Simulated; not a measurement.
# Ga24Pt24N24 interface cell: levels of theory

Aim: for Ga24Pt24N24 interface cell, compare levels of theory; the runs are relaxing cell and atoms and single point.

Program: an electronic-structure code. Level of theory: DFT PBEsol, scalar-relativistic, plane waves, PAW, and further levels as typed in the inputs. These are calculated values, not measurements.

## 1. The starting structure

The structure is trigonal, space group P3 (No. 143). The conventional cell has a = 5.524 Å, b = 5.524 Å, c = 34.651 Å, α = 90.00°, β = 90.00°, γ = 120.00°. N (site symmetry 3) is surrounded by 3 Ga at 1.95 Å and 3 Pt at 2.64 Å. Ga (site symmetry 1) has 4 N at 1.95 Å as nearest neighbours. N (site symmetry 1) has 4 Ga at 1.95 Å as nearest neighbours. Around Ga (site symmetry 3) lie 4 N at 1.95 Å. Around N (site symmetry 3) lie 4 Ga at 1.95 Å. Only part of the 44 independent sites is listed.

As a file:

```cif
data_structure
_symmetry_space_group_name_H-M 'P 1'
_symmetry_Int_Tables_number 1
_cell_length_a 5.5235
_cell_length_b 5.5235
_cell_length_c 34.6513
_cell_angle_alpha 90.000
_cell_angle_beta 90.000
_cell_angle_gamma 120.000
_cell_volume 915.55
loop_
_atom_site_label
_atom_site_type_symbol
_atom_site_fract_x
_atom_site_fract_y
_atom_site_fract_z
_atom_site_occupancy
N1 N 0.00000 0.00000 0.00000 1
Ga1 Ga 0.33333 0.33333 0.01861 1
N2 N 0.33333 0.33333 0.07489 1
Ga2 Ga 0.00000 0.00000 0.09350 1
N3 N 0.00000 0.00000 0.14978 1
Ga3 Ga 0.33333 0.33333 0.16839 1
N4 N 0.33333 0.33333 0.22467 1
Ga4 Ga 0.00000 0.00000 0.24328 1
N5 N 0.00000 0.00000 0.29956 1
Ga5 Ga 0.33333 0.33333 0.31817 1
N6 N 0.33333 0.33333 0.37444 1
Ga6 Ga 0.00000 0.00000 0.39306 1
N7 N 0.00000 0.00000 0.44933 1
Ga7 Ga 0.33333 0.33333 0.46795 1
N8 N 0.33333 0.33333 0.52422 1
Ga8 Ga 0.00000 0.00000 0.54284 1
N9 N 0.33333 0.66667 0.00000 1
Ga9 Ga 0.66667 0.00000 0.01861 1
N10 N 0.66667 0.00000 0.07489 1
Ga10 Ga 0.33333 0.66667 0.09350 1
N11 N 0.33333 0.66667 0.14978 1
Ga11 Ga 0.66667 0.00000 0.16839 1
N12 N 0.66667 0.00000 0.22467 1
Ga12 Ga 0.33333 0.66667 0.24328 1
N13 N 0.33333 0.66667 0.29956 1
Ga13 Ga 0.66667 0.00000 0.31817 1
N14 N 0.66667 0.00000 0.37444 1
Ga14 Ga 0.33333 0.66667 0.39306 1
N15 N 0.33333 0.66667 0.44933 1
Ga15 Ga 0.66667 0.00000 0.46795 1
N16 N 0.66667 0.00000 0.52422 1
Ga16 Ga 0.33333 0.66667 0.54284 1
N17 N 0.66667 0.33333 0.00000 1
Ga17 Ga 0.00000 0.66667 0.01861 1
N18 N 0.00000 0.66667 0.07489 1
Ga18 Ga 0.66667 0.33333 0.09350 1
N19 N 0.66667 0.33333 0.14978 1
Ga19 Ga 0.00000 0.66667 0.16839 1
N20 N 0.00000 0.66667 0.22467 1
Ga20 Ga 0.66667 0.33333 0.24328 1
N21 N 0.66667 0.33333 0.29956 1
Ga21 Ga 0.00000 0.66667 0.31817 1
N22 N 0.00000 0.66667 0.37444 1
Ga22 Ga 0.66667 0.33333 0.39306 1
N23 N 0.66667 0.33333 0.44933 1
Ga23 Ga 0.00000 0.66667 0.46795 1
N24 N 0.00000 0.66667 0.52422 1
Ga24 Ga 0.66667 0.33333 0.54284 1
Pt1 Pt 0.00000 0.00000 0.61066 1
Pt2 Pt 0.00000 0.50000 0.61066 1
Pt3 Pt 0.50000 0.00000 0.61066 1
Pt4 Pt 0.50000 0.50000 0.61066 1
Pt5 Pt 0.16667 0.33333 0.67640 1
Pt6 Pt 0.16667 0.83333 0.67640 1
Pt7 Pt 0.66667 0.33333 0.67640 1
Pt8 Pt 0.66667 0.83333 0.67640 1
Pt9 Pt 0.33333 0.16667 0.74215 1
Pt10 Pt 0.33333 0.66667 0.74215 1
Pt11 Pt 0.83333 0.16667 0.74215 1
Pt12 Pt 0.83333 0.66667 0.74215 1
Pt13 Pt 0.00000 0.00000 0.80790 1
Pt14 Pt 0.00000 0.50000 0.80790 1
Pt15 Pt 0.50000 0.00000 0.80790 1
Pt16 Pt 0.50000 0.50000 0.80790 1
Pt17 Pt 0.16667 0.33333 0.87365 1
Pt18 Pt 0.16667 0.83333 0.87365 1
Pt19 Pt 0.66667 0.33333 0.87365 1
Pt20 Pt 0.66667 0.83333 0.87365 1
Pt21 Pt 0.33333 0.16667 0.93940 1
Pt22 Pt 0.33333 0.66667 0.93940 1
Pt23 Pt 0.83333 0.16667 0.93940 1
Pt24 Pt 0.83333 0.66667 0.93940 1
```

## 2. Relaxing cell and atoms: Ga24Pt24N24 interface cell, no spin

Contents of input.yaml:

```yaml
crystal:
  lattice:
    - [4.7835, 2.7617550127, 0.0]
    - [-4.7835, 2.7617550127, 0.0]
    - [0.0, 0.0, 34.6512922903]
  atoms:
    - { symbol: "N", position: [0.0, 0.0, 0.0] }
    - { symbol: Ga, position: [0.3333333333, 0.3333333333, 0.0186140244] }
    - { symbol: "N", position: [0.3333333333, 0.3333333333, 0.0748889819] }
    - { symbol: Ga, position: [0.0, 0.0, 0.0935030063] }
    - { symbol: "N", position: [0.0, 0.0, 0.1497779637] }
    - { symbol: Ga, position: [0.3333333333, 0.3333333333, 0.1683919881] }
    - { symbol: "N", position: [0.3333333333, 0.3333333333, 0.2246669456] }
    - { symbol: Ga, position: [0.0, 0.0, 0.24328097] }
    - { symbol: "N", position: [0.0, 0.0, 0.2995559275] }
    - { symbol: Ga, position: [0.3333333333, 0.3333333333, 0.3181699519] }
    - { symbol: "N", position: [0.3333333333, 0.3333333333, 0.3744449093] }
    - { symbol: Ga, position: [0.0, 0.0, 0.3930589337] }
    - { symbol: "N", position: [0.0, 0.0, 0.4493338912] }
    - { symbol: Ga, position: [0.3333333333, 0.3333333333, 0.4679479156] }
    - { symbol: "N", position: [0.3333333333, 0.3333333333, 0.5242228731] }
    - { symbol: Ga, position: [0.0, 0.0, 0.5428368975] }
    - { symbol: "N", position: [0.3333333333, 0.6666666667, 0.0] }
    - { symbol: Ga, position: [0.6666666667, 1.0, 0.0186140244] }
    - { symbol: "N", position: [0.6666666667, 1.0, 0.0748889819] }
    - { symbol: Ga, position: [0.3333333333, 0.6666666667, 0.0935030063] }
    - { symbol: "N", position: [0.3333333333, 0.6666666667, 0.1497779637] }
    - { symbol: Ga, position: [0.6666666667, 1.0, 0.1683919881] }
    - { symbol: "N", position: [0.6666666667, 1.0, 0.2246669456] }
    - { symbol: Ga, position: [0.3333333333, 0.6666666667, 0.24328097] }
    - { symbol: "N", position: [0.3333333333, 0.6666666667, 0.2995559275] }
    - { symbol: Ga, position: [0.6666666667, 1.0, 0.3181699519] }
    - { symbol: "N", position: [0.6666666667, 1.0, 0.3744449093] }
    - { symbol: Ga, position: [0.3333333333, 0.6666666667, 0.3930589337] }
    - { symbol: "N", position: [0.3333333333, 0.6666666667, 0.4493338912] }
    - { symbol: Ga, position: [0.6666666667, 1.0, 0.4679479156] }
    - { symbol: "N", position: [0.6666666667, 1.0, 0.5242228731] }
    - { symbol: Ga, position: [0.3333333333, 0.6666666667, 0.5428368975] }
    - { symbol: "N", position: [0.6666666667, 0.3333333333, 0.0] }
    - { symbol: Ga, position: [0.0, 0.6666666667, 0.0186140244] }
    - { symbol: "N", position: [0.0, 0.6666666667, 0.0748889819] }
    - { symbol: Ga, position: [0.6666666667, 0.3333333333, 0.0935030063] }
    - { symbol: "N", position: [0.6666666667, 0.3333333333, 0.1497779637] }
    - { symbol: Ga, position: [0.0, 0.6666666667, 0.1683919881] }
    - { symbol: "N", position: [0.0, 0.6666666667, 0.2246669456] }
    - { symbol: Ga, position: [0.6666666667, 0.3333333333, 0.24328097] }
    - { symbol: "N", position: [0.6666666667, 0.3333333333, 0.2995559275] }
    - { symbol: Ga, position: [0.0, 0.6666666667, 0.3181699519] }
    - { symbol: "N", position: [0.0, 0.6666666667, 0.3744449093] }
    - { symbol: Ga, position: [0.6666666667, 0.3333333333, 0.3930589337] }
    - { symbol: "N", position: [0.6666666667, 0.3333333333, 0.4493338912] }
    - { symbol: Ga, position: [0.0, 0.6666666667, 0.4679479156] }
    - { symbol: "N", position: [0.0, 0.6666666667, 0.5242228731] }
    - { symbol: Ga, position: [0.6666666667, 0.3333333333, 0.5428368975] }
    - { symbol: Pt, position: [0.0, 0.0, 0.610655436] }
    - { symbol: Pt, position: [0.0, 0.5, 0.610655436] }
    - { symbol: Pt, position: [0.5, 0.0, 0.610655436] }
    - { symbol: Pt, position: [0.5, 0.5, 0.610655436] }
    - { symbol: Pt, position: [0.1666666667, 0.3333333333, 0.6764035887] }
    - { symbol: Pt, position: [0.1666666667, 0.8333333333, 0.6764035887] }
    - { symbol: Pt, position: [0.6666666667, 0.3333333333, 0.6764035887] }
    - { symbol: Pt, position: [0.6666666667, 0.8333333333, 0.6764035887] }
    - { symbol: Pt, position: [0.3333333333, 0.1666666667, 0.7421517414] }
    - { symbol: Pt, position: [0.3333333333, 0.6666666667, 0.7421517414] }
    - { symbol: Pt, position: [0.8333333333, 0.1666666667, 0.7421517414] }
    - { symbol: Pt, position: [0.8333333333, 0.6666666667, 0.7421517414] }
    - { symbol: Pt, position: [0.0, 0.0, 0.8078998942] }
    - { symbol: Pt, position: [0.0, 0.5, 0.8078998942] }
    - { symbol: Pt, position: [0.5, 0.0, 0.8078998942] }
    - { symbol: Pt, position: [0.5, 0.5, 0.8078998942] }
    - { symbol: Pt, position: [0.1666666667, 0.3333333333, 0.8736480469] }
    - { symbol: Pt, position: [0.1666666667, 0.8333333333, 0.8736480469] }
    - { symbol: Pt, position: [0.6666666667, 0.3333333333, 0.8736480469] }
    - { symbol: Pt, position: [0.6666666667, 0.8333333333, 0.8736480469] }
    - { symbol: Pt, position: [0.3333333333, 0.1666666667, 0.9393961996] }
    - { symbol: Pt, position: [0.3333333333, 0.6666666667, 0.9393961996] }
    - { symbol: Pt, position: [0.8333333333, 0.1666666667, 0.9393961996] }
    - { symbol: Pt, position: [0.8333333333, 0.6666666667, 0.9393961996] }
scf:
  occupations: { method: gaussian, width: 0.1 }
output:
  forces: true
  stress: true
  write_density: true
  write_potential: true
  elf: true
  volumetric_format: npy
kpoints:
  mp_grid: { grid: [3, 3, 1] }
hamiltonian:
  xc: pbesol
relax:
  f_tol: 0.04
  max_steps: 120
  cell: { fix: [a, b, angles] }
```

The run is started by

```sh
$ dft run input.yaml --threads 8 --pin off --max-ram 23552MiB --backend cpu --events-out ev --progress --plain --runs-dir out
```

What it wrote:

```text
Warning: RAYON_NUM_THREADS=8 ignored (pool sized by the plan → 8); use --threads N
Engine: dft, x86_64-unknown-linux-gnu
Pseudopotentials: kind: paw
Pseudopotential: N, paw, valence charge 5, recommended cutoff 420 eV (normal), N.paw
Pseudopotential: Ga, paw, valence charge 13, recommended cutoff 420 eV (normal), Ga.paw
Pseudopotential: Pt, paw, valence charge 18, recommended cutoff 420 eV (normal), Pt.paw
Functional definition: PBEsol
  exchange = pbesol_x
  correlation = pbesol_c
Crystal: 72 atoms, lattice volume = 915.546 Å³
Basis set: ecut = 420 eV, 17881 PW (Γ), exchange–correlation on 80×80×480 points (8 copies of the dense FFT grid, shifted against one another)
Bands: 519, of which v1, the nominal top of the filled ones, is band 432 counted from 1 (431 counted from 0)
Symmetry: 3 space group operations
Space group: P3 (ITA 143), of the structure as read, at distance tolerance 9.7e-5 Å
k-points: 3 of 9 (time reversal used)
Non-local potential: N, projectors of the file, l = 0: 2, l = 1: 2, l = 2: 1
Non-local potential: Ga, projectors of the file, l = 0: 2, l = 1: 2, l = 2: 3, l = 3: 1
Non-local potential: Pt, projectors of the file, l = 0: 3, l = 1: 2, l = 2: 2, l = 3: 1
PAW form: soft (Blöchl's): semilocal exchange-correlation on the pseudo side does not see the compensation charge
PAW frozen core: N, regenerated for the run's functional, and the local potential with it (the file was generated under x = pbe(κ = 0.804, μ = 0.2195149727645171), c = pbe(β = 0.06672455060314922))
PAW frozen core: Ga, regenerated for the run's functional, and the local potential with it (the file was generated under x = pbe(κ = 0.804, μ = 0.2195149727645171), c = pbe(β = 0.06672455060314922))
PAW frozen core: Pt, regenerated for the run's functional, and the local potential with it (the file was generated under x = pbe(κ = 0.804, μ = 0.2195149727645171), c = pbe(β = 0.06672455060314922))
PAW one-centre angular grid: N, 110 points (default); XC on 64 Gauss nodes
PAW one-centre angular grid: Ga, 590 points (default); XC on 64 Gauss nodes
PAW one-centre angular grid: Pt, 590 points (default); XC on 64 Gauss nodes
Initial density: superposition of atomic densities (neutral atoms: chi_scale 0, normalization atom), corrected by the library's trained network
Initial wavefunctions: pseudopotential atomic-orbital guess
Functional: x = pbesol(κ = 0.804, μ = 0.12345679012345678), c = pbesol(β = 0.046)
SCF iter   1: F=—  HF=-396156.074440 eV  |F-HF|=—  |Δ(HF+E_count)|=         —  Δρ=1.29e-2  dr2=1.50e1  ethr=1.77e-3  ⟨swp⟩=5.0  Hψ=5196  notcnv=0  defer=164
preconditioner: auto → LDOS  [metal: Δε(μ)=0.025 eV  Ē_g=13.185 eV  σ=0.100 eV  W_gap=0.14  n_scr=334 (ndim 8)  ℏωp=31.8 eV  f_vac=0.012  D(μ)=43.96/eV (n_scr^D=422)  β→1.0]
SCF iter   2: F=—  HF=-396156.124934 eV  |F-HF|=—  |Δ(HF+E_count)|=   5.05e-2  Δρ=1.59e-2  dr2=3.21e0  ethr=1.74e-3  ⟨swp⟩=2.0  Hψ=2028  notcnv=0  defer=219
preconditioner: auto → Kerker (q_TF=auto, 2.702 Å⁻¹)  [metal: Δε(μ)=0.034 eV  Ē_g=13.202 eV  σ=0.100 eV  W_gap=0.19  n_scr=334 (ndim 8)  ℏωp=31.8 eV  f_vac=0.010  D(μ)=52.15/eV (n_scr^D=508)  β→0.5]
SCF iter   3: F=—  HF=-396155.499014 eV  |F-HF|=—  |Δ(HF+E_count)|=   6.26e-1  Δρ=3.91e-3  dr2=4.52e-1  ethr=3.71e-4  ⟨swp⟩=2.0  Hψ=2382  notcnv=0  defer=221
SCF iter   4: F=—  HF=-396155.466814 eV  |F-HF|=—  |Δ(HF+E_count)|=   3.22e-2  Δρ=1.25e-3  dr2=2.49e-1  ethr=5.23e-5  ⟨swp⟩=1.7  Hψ=1753  notcnv=0  defer=218
SCF iter   5: F=—  HF=-396155.458454 eV  |F-HF|=—  |Δ(HF+E_count)|=   8.36e-3  Δρ=6.78e-4  dr2=8.51e-2  ethr=2.88e-5  ⟨swp⟩=1.0  Hψ=1641  notcnv=0  defer=199
SCF iter   6: F=—  HF=-396155.455300 eV  |F-HF|=—  |Δ(HF+E_count)|=   3.15e-3  Δρ=3.33e-4  dr2=4.34e-2  ethr=9.85e-6  ⟨swp⟩=1.3  Hψ=1345  notcnv=0  defer=199
SCF iter   7: F=—  HF=-396155.453415 eV  |F-HF|=—  |Δ(HF+E_count)|=   1.89e-3  Δρ=2.89e-4  dr2=2.22e-2  ethr=5.03e-6  ⟨swp⟩=2.0  Hψ=1623  notcnv=0  defer=199
[... 158 lines left out ...]
    - { symbol: N, position: [0.33333333333333326, 0.6666666666666667, 0.1496278854020035] }
    - { symbol: Ga, position: [0.6667683978582394, 1.0003284271627422, 0.1679235022818406] }
    - { symbol: N, position: [0.6666681939821111, 1.0001437707855605, 0.22427359794785642] }
    - { symbol: Ga, position: [0.33333333333333326, 0.6666666666666667, 0.24269110161701232] }
    - { symbol: N, position: [0.33333333333333326, 0.6666666666666667, 0.2990555370776933] }
    - { symbol: Ga, position: [0.6668259943377447, 0.9999665043658984, 0.3174810668757048] }
    - { symbol: N, position: [0.6669560716565404, 0.9999829422768756, 0.373834334130016] }
    - { symbol: Ga, position: [0.33333333333333326, 0.6666666666666667, 0.39215580280541074] }
    - { symbol: N, position: [0.33333333333333326, 0.6666666666666667, 0.4484534830647884] }
    - { symbol: Ga, position: [0.6648849545230812, 1.00000212991639, 0.4670792262613145] }
    - { symbol: N, position: [0.6645138291755144, 1.000008205206803, 0.5234916165409945] }
    - { symbol: Ga, position: [0.33333333333333326, 0.6666666666666667, 0.5445981913358192] }
    - { symbol: N, position: [0.6666666666666667, 0.33333333333333326, 0.001680885021744391] }
    - { symbol: Ga, position: [0.0012272561800368287, 0.6668967283571712, 0.018077481708235095] }
    - { symbol: N, position: [0.0010530657323578052, 0.6675955977708847, 0.07479606050885326] }
    - { symbol: Ga, position: [0.6666666666666667, 0.33333333333333326, 0.09286138396625446] }
    - { symbol: N, position: [0.6666666666666667, 0.33333333333333326, 0.1493322139426413] }
    - { symbol: Ga, position: [-0.0003284271627420621, 0.6664399706954972, 0.1679235022818406] }
    - { symbol: N, position: [-0.00014377078556032652, 0.6665244231965508, 0.22427359794785642] }
    - { symbol: Ga, position: [0.6666666666666667, 0.33333333333333326, 0.24274918430958842] }
    - { symbol: N, position: [0.6666666666666667, 0.33333333333333326, 0.2990910093745472] }
    - { symbol: Ga, position: [3.349563410159906e-5, 0.6668594899718463, 0.3174810668757048] }
    - { symbol: N, position: [1.7057723124436208e-5, 0.6669731293796648, 0.373834334130016] }
    - { symbol: Ga, position: [0.6666666666666667, 0.33333333333333326, 0.39215002762406753] }
    - { symbol: N, position: [0.6666666666666667, 0.33333333333333326, 0.4484461267395351] }
    - { symbol: Ga, position: [-2.1299163897592344e-6, 0.6648828246066911, 0.4670792262613145] }
    - { symbol: N, position: [-8.205206802724963e-6, 0.6645056239687115, 0.5234916165409945] }
    - { symbol: Ga, position: [0.6666666666666667, 0.33333333333333326, 0.5446666161600175] }
    - { symbol: Pt, position: [3.738045361494925e-19, -3.5962813565860446e-19, 0.6120310105907997] }
    - { symbol: Pt, position: [-0.00045642289615424603, 0.49765870313672544, 0.6098378168300849] }
    - { symbol: Pt, position: [0.4981151260328798, 0.00045642289615430154, 0.6098378168300849] }
    - { symbol: Pt, position: [0.5023412968632746, 0.5018848739671202, 0.6098378168300849] }
    - { symbol: Pt, position: [0.1675264144747438, 0.3348767498843894, 0.677529698980841] }
    - { symbol: Pt, position: [0.16735033540964572, 0.8324735855252563, 0.677529698980841] }
    - { symbol: Pt, position: [0.6666666666666667, 0.33333333333333326, 0.6770519832107572] }
    - { symbol: Pt, position: [0.6651232501156108, 0.8326496645903545, 0.677529698980841] }
    - { symbol: Pt, position: [0.33391926523347704, 0.16735046312189292, 0.7431541142337084] }
    - { symbol: Pt, position: [0.33333333333333326, 0.6666666666666667, 0.7436548018835333] }
    - { symbol: Pt, position: [0.8326495368781072, 0.1665688021115843, 0.7431541142337084] }
    - { symbol: Pt, position: [0.8334311978884161, 0.6660807347665232, 0.7431541142337084] }
    - { symbol: Pt, position: [1.412260988492494e-19, -1.2704969835836215e-19, 0.8084078942171691] }
    - { symbol: Pt, position: [-0.0007995538077397724, 0.4994226298753349, 0.8091154643661169] }
    - { symbol: Pt, position: [0.5002221836830746, 0.0007995538077397724, 0.8091154643661169] }
    - { symbol: Pt, position: [0.5005773701246652, 0.49977781631692547, 0.8091154643661169] }
    - { symbol: Pt, position: [0.1670049747780154, 0.33304245775793856, 0.8743959743191324] }
    - { symbol: Pt, position: [0.1660374829799232, 0.8329950252219847, 0.8743959743191324] }
    - { symbol: Pt, position: [0.6666666666666667, 0.33333333333333326, 0.8752032244148531] }
    - { symbol: Pt, position: [0.6669575422420616, 0.833962517020077, 0.8743959743191324] }
    - { symbol: Pt, position: [0.3352010246742907, 0.16710782359189183, 0.9399992795960791] }
    - { symbol: Pt, position: [0.33333333333333326, 0.6666666666666667, 0.9409394089072468] }
    - { symbol: Pt, position: [0.8328921764081082, 0.1680932010823989, 0.9399992795960791] }
    - { symbol: Pt, position: [0.8319067989176012, 0.6647989753257095, 0.9399992795960791] }
```

It took 3.4 min on 8 threads of AMD EPYC 9R14 (Zen 4), shared host; peak memory 5.7 GiB.

The steps of the relaxation:

```
step  E - E(step 1) (eV/cell)  largest force component (eV/Å)  pressure (GPa)  volume (Å³)
   1                   0.0000                          0.8941           -1.70       915.55
   2                  -0.1403                          0.3120           -2.06       916.33
   3                  -0.2047                          0.1781           -1.87       915.47
   4                  -0.2096                          0.1178           -1.90       915.71
   5                  -0.2136                          0.0315           -1.81       915.23
   6                  -0.2121                          0.0315           -1.81       915.23
```

Step 1 is the start. Step 6 repeats the geometry before it on a plane-wave basis chosen anew for that cell, so its energy need not be comparable with the rows above.

|  | before | after | change |
| --- | --- | --- | --- |
| a (Å) | 5.524 | 5.524 | 0.0 % |
| b (Å) | 5.524 | 5.524 | 0.0 % |
| c (Å) | 34.651 | 34.639 | 0.0 % |
| volume (Å³/atom) | 12.72 | 12.71 | 0.0 % |
| shortest distance (Å) | 1.950 | 1.931 | -1.0 % |
| space group (0.01 Å) | P3 | P3 | same |

The run keeps the 3 symmetry operations of the start, so it could not have lowered the symmetry.

Density in a lattice plane of the grid's cell (edges 5.52 and 34.64 Å, at 0.000 of the third edge), which holds N and Ga and Pt.

Values in e/Å³, 12 rows by 6 columns:
```
 0.16  0.40  0.40  0.16  0.40  0.40
 1.53  0.37  0.39  1.74  0.39  0.37
 0.27  1.00  1.01  0.27  1.03  1.01
 0.25  0.83  0.84  0.26  0.85  0.83
 1.09  0.28  0.30  1.39  0.27  0.27
 0.10  0.07  0.03  0.19  0.89  0.21
 0.83  0.17  0.04  0.07  0.09  0.19
 0.17  0.10  0.04  0.22  2.78  0.27
26.94  0.35  0.05  0.17  0.53  0.47
 1.56  0.31  0.06  0.42 46.91  0.67
17.09  0.34  0.06  0.42  3.16  0.78
 3.49  0.50  0.06  0.22  1.57  0.74
```
Columns run along the first of these edges and rows up along the second, over one cell in 6 and 12 even steps from the bottom left corner. Atoms in the plane (fractional): N at (1.00, 1.00), Ga at (1.00, 0.09), N at (1.00, 0.15), Ga at (1.00, 0.24), N at (1.00, 0.30), Ga at (1.00, 0.39), N at (1.00, 0.45), Ga at (1.00, 0.54), Ga at (0.67, 0.02), N at (0.67, 0.07), Ga at (0.67, 0.17), N at (0.67, 0.22), Ga at (0.67, 0.32), N at (0.67, 0.37), Ga at (0.66, 0.47), N at (0.66, 0.52), Pt at (0.00, 0.61), Pt at (0.50, 0.61), Pt at (0.00, 0.81), Pt at (0.50, 0.81).

ELF in the same plane.

Ten even steps from ' ' (0.01) to '@' (0.74):
```
::====--====
..----..----
------------
@@====@@====
--====--====
..----..----
::--::::::--
%%====%%====
  ::  --##--
      ==@@==
  %%  ::..%%
  ::  --%%--
      ==@@==
  %%  ::..%%
  ::  ==%%--
      ==@@==
  %%  ::..%%
  ::  ==%%--
      ==@@==
  %%  ....%%
```
Columns run along the first of these edges and rows up along the second, over one cell in 6 and 20 even steps from the bottom left corner. Atoms in the plane (fractional): N at (1.00, 1.00), Ga at (1.00, 0.09), N at (1.00, 0.15), Ga at (1.00, 0.24), N at (1.00, 0.30), Ga at (1.00, 0.39), N at (1.00, 0.45), Ga at (1.00, 0.54), Ga at (0.67, 0.02), N at (0.67, 0.07), Ga at (0.67, 0.17), N at (0.67, 0.22), Ga at (0.67, 0.32), N at (0.67, 0.37), Ga at (0.66, 0.47), N at (0.66, 0.52), Pt at (0.00, 0.61), Pt at (0.50, 0.61), Pt at (0.00, 0.81), Pt at (0.50, 0.81).

Both are smooth fields of the valence electrons: close to the nuclei they are not physical.

Maxima of ELF outside the ion cores: 0.87 on the N–Ga line, 0.6 Å from N; 0.86 in the shell around N, 0.6 Å from N; 0.46 on the Ga–Pt line, 1.2 Å from Ga.

[end of part 1 of 2]
